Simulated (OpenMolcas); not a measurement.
# One shape, several levels: doublet AlSbH3F+

Wanted: a comparison of 6 runs (UHF/3-21G, U-revPBE/def2-SVP, UM06-L/def2-SVP, UPBE/def2-SVP, UPBE0/def2-SVP, USVWN5/def2-SVP) of doublet AlSbH3F+. 

Program for the calculation: OpenMolcas 26.06.

### 1 Starting point

The species is AlSbH3F+ (6 atoms), meant as a doublet with charge +1. As SMILES of the parent species, `[F][AlH][SbH2]`. The shape is that of a PBE0-D4/def2-TZVP optimisation. This is one conformer, not always the lowest. That shape belongs to the parent species and isn't relaxed for this state.

Bond lengths: F1–Al2 1.653 Å, Al2–Sb3 2.636 Å, Al2–H4 1.582 Å, Sb3–H5 1.710 Å, Sb3–H6 1.709 Å. Angles: F1–Al2–Sb3 116.3°, F1–Al2–H4 116.4°, Sb3–Al2–H4 127.3°, Al2–Sb3–H5 88.3°, Al2–Sb3–H6 87.8°, H5–Sb3–H6 91.6°.

### 2 The energy at UHF/3-21G (run 1)

calc.inp reads:

```
* AlFH3Sb Hartree-Fock
&GATEWAY
BasLib=$CurrDir
Coord
6
angstrom
F       -1.114600      -1.632400       1.262300
Al      -0.336100      -1.039300      -0.069800
Sb       1.279900       1.003700       0.334800
H       -0.594800      -1.800700      -1.431700
H        0.842100       1.592000      -1.209900
H       -0.034400       1.812900       1.068100
Basis=3-21G
Group=NoSym
&SEWARD
&SCF
UHF
Charge=1
Spin=2
Thresholds=1e-10 1e-07 1e-07 1e-05
PrOrbitals=1 2
```

The basis set 3-21G is read from a file made from the Basis Set Exchange's data (not shown).

On the command line:

```sh
export MOLCAS_MEM=1860
pymolcas calc.inp > calc.log
```

The log of the run:

```text
--- Start Module: gateway ---
[...]
--- Stop Module: gateway /rc=_RC_ALL_IS_WELL_ ---
--- Start Module: seward ---
[...]
      Basis functions           59
--- Stop Module: seward /rc=_RC_ALL_IS_WELL_ ---
[...]
--- Start Module: scf ---
[...]
       Convergence after  23 Iterations
[...]
::    Total SCF energy                              -6626.6408026809
[...]
      Total spin, S                                     0.5085773473
[...]
      Total electronic charge=   75.000000
      Total            charge=    1.000000
[...]
      Dipole Moment (debye):
      Origin of the operator (angstrom)=    0.7340    0.3762    0.3590
                   X=  1.5083E+00               Y=  1.3115E+00               Z= -2.1922E+00           Total=  2.9666E+00
      Center of Charge (angstrom)
[...]
--- Stop Module: scf /rc=_RC_ALL_IS_WELL_ ---
[...]
```

It took 9.3 s on 1 thread of AMD EPYC 7R43 (Zen 3), shared host; peak memory 0.39 GiB.

### 3 A single-point energy at U-revPBE/def2-SVP (core potential) (run 2)

test.input reads:

```
* AlFH3Sb Kohn-Sham DFT

&gateway
  baslib=$CurrDir
  coord
  6
  bohr
  F     -2.10628874    -3.08478893     2.38540129
  Al    -0.63513695    -1.96399236    -0.13190288
  Sb     2.41866047     1.89671811     0.63268031
  H     -1.12400910    -3.40282983    -2.70552089
  H      1.59133837     3.00844399    -2.28637964
  H     -0.06500658     3.42588449     2.01841647
  basis=def2-SVP
  group=NoSym

&seward
  gridinput
  Grid=UltraFine
  End of Grid

&scf
  uhf
  charge=1
  spin=2
  ksdft=revPBE
  thresholds=1e-10 1e-07 1e-07 1e-05
  prorbitals=1 2
```

The basis set def2-SVP is read from a file made from the Basis Set Exchange's data (not shown).

On the command line:

```sh
export MOLCAS_MEM=1860
pymolcas test.input > test.log
```

The log of the run:

```text
--- Start Module: gateway ---
[...]
--- Stop Module: gateway /rc=_RC_ALL_IS_WELL_ ---
--- Start Module: seward ---
[...]
      Basis functions           73
--- Stop Module: seward /rc=_RC_ALL_IS_WELL_ ---
[...]
--- Start Module: scf ---
[...]
       Convergence after  25 Iterations
[...]
::    Total KS-DFT energy                            -583.8568292996
[...]
      Total spin, S                                     0.5022566593
[...]
      Total electronic charge=   47.000000
      Total            charge=    1.000000
[...]
      Dipole Moment (debye):
      Origin of the operator (angstrom)=    0.7340    0.3762    0.3590
                   X=  1.2396E-01               Y= -8.1929E-02               Z= -2.2248E+00           Total=  2.2298E+00
      Center of Charge (angstrom)
[...]
--- Stop Module: scf /rc=_RC_ALL_IS_WELL_ ---
[...]
```

Run time: 43 s. Hardware: 1 thread of AMD EPYC 7R43 (Zen 3), shared host; peak memory 0.42 GiB.

Runs 3 to 5 aren't shown in full; the table further down has their settings and results.

### 4 The energy at USVWN5/def2-SVP (core potential) (run 6)

test.inp reads:

```
* AlFH3Sb Kohn-Sham DFT
&GATEWAY
BasLib=$CurrDir
Coord
6
angstrom
F       -1.114600      -1.632400       1.262300
Al      -0.336100      -1.039300      -0.069800
Sb       1.279900       1.003700       0.334800
H       -0.594800      -1.800700      -1.431700
H        0.842100       1.592000      -1.209900
H       -0.034400       1.812900       1.068100
Basis=def2-SVP
Group=NoSym
&SEWARD
GridInput
Grid=UltraFine
End of Grid
&SCF
UHF
Charge=1
Spin=2
KSDFT=SVWN5
Thresholds=1e-10 1e-07 1e-07 1e-05
PrOrbitals=1 1
```

The basis set def2-SVP is read from a file made from the Basis Set Exchange's data (not shown).

On the command line:

```sh
export MOLCAS_MEM=1860
pymolcas test.inp > test.log
```

The log of the run:

```text
--- Start Module: gateway ---
[...]
--- Stop Module: gateway /rc=_RC_ALL_IS_WELL_ ---
--- Start Module: seward ---
[...]
      Basis functions           73
--- Stop Module: seward /rc=_RC_ALL_IS_WELL_ ---
[...]
--- Start Module: scf ---
[...]
       Convergence after  28 Iterations
[...]
::    Total KS-DFT energy                            -581.8180334816
[...]
      Total spin, S                                     0.5011334687
[...]
      Total electronic charge=   47.000000
      Total            charge=    1.000000
[...]
      Dipole Moment (debye):
      Origin of the operator (angstrom)=    0.7340    0.3762    0.3590
                   X= -1.9970E-01               Y= -2.4728E-01               Z= -2.4853E+00           Total=  2.5055E+00
      Center of Charge (angstrom)
[...]
--- Stop Module: scf /rc=_RC_ALL_IS_WELL_ ---
[...]
```

Wall time 35 s (1 thread of AMD EPYC 7R43 (Zen 3), shared host); peak memory 0.42 GiB.

### 5 The series

| run | level | integration grid | energy (Eh) | HOMO energy (eV) | LUMO energy (eV) | ⟨S²⟩ | wall time |
| --- | --- | --- | --- | --- | --- | --- | --- |
| 1 | UHF/3-21G | – | -6626.640803 | -16.38 | -7.74 | 0.767 | 9.3 s |
| 2 | U-revPBE/def2-SVP (core potential) | UltraFine | -583.856829 | -12.82 | -11.81 | 0.755 | 43 s |
| 3 | UM06-L/def2-SVP (core potential) | UltraFine | -584.043323 | -12.93 | -11.84 | 0.755 | 57 s |
| 4 | UPBE/def2-SVP (core potential) | UltraFine | -583.652342 | -12.84 | -11.90 | 0.754 | 43 s |
| 5 | UPBE0/def2-SVP (core potential) | UltraFine | -583.684975 | -14.08 | -11.22 | 0.759 | 51 s |
| 6 | USVWN5/def2-SVP (core potential) | UltraFine | -581.818033 | -12.88 | -12.17 | 0.752 | 35 s |

### 6 Summary of results

| quantity | value |
| --- | --- |
| run 6: total energy | -581.81803 Eh |
| run 6: HOMO energy (highest over α and β) | -12.88 eV |
| run 6: LUMO energy (lowest over α and β) | -12.17 eV |
| run 6: ⟨S²⟩ | 0.752 |

**Reading.** Totals of different functionals can't be ranked against each other. Some runs of one species differ in core potentials or relativity; totals across that change don't compare. In run 1 relativity is left out where basis or elements ask for it. All runs together took 4 min, the longest 57 s.
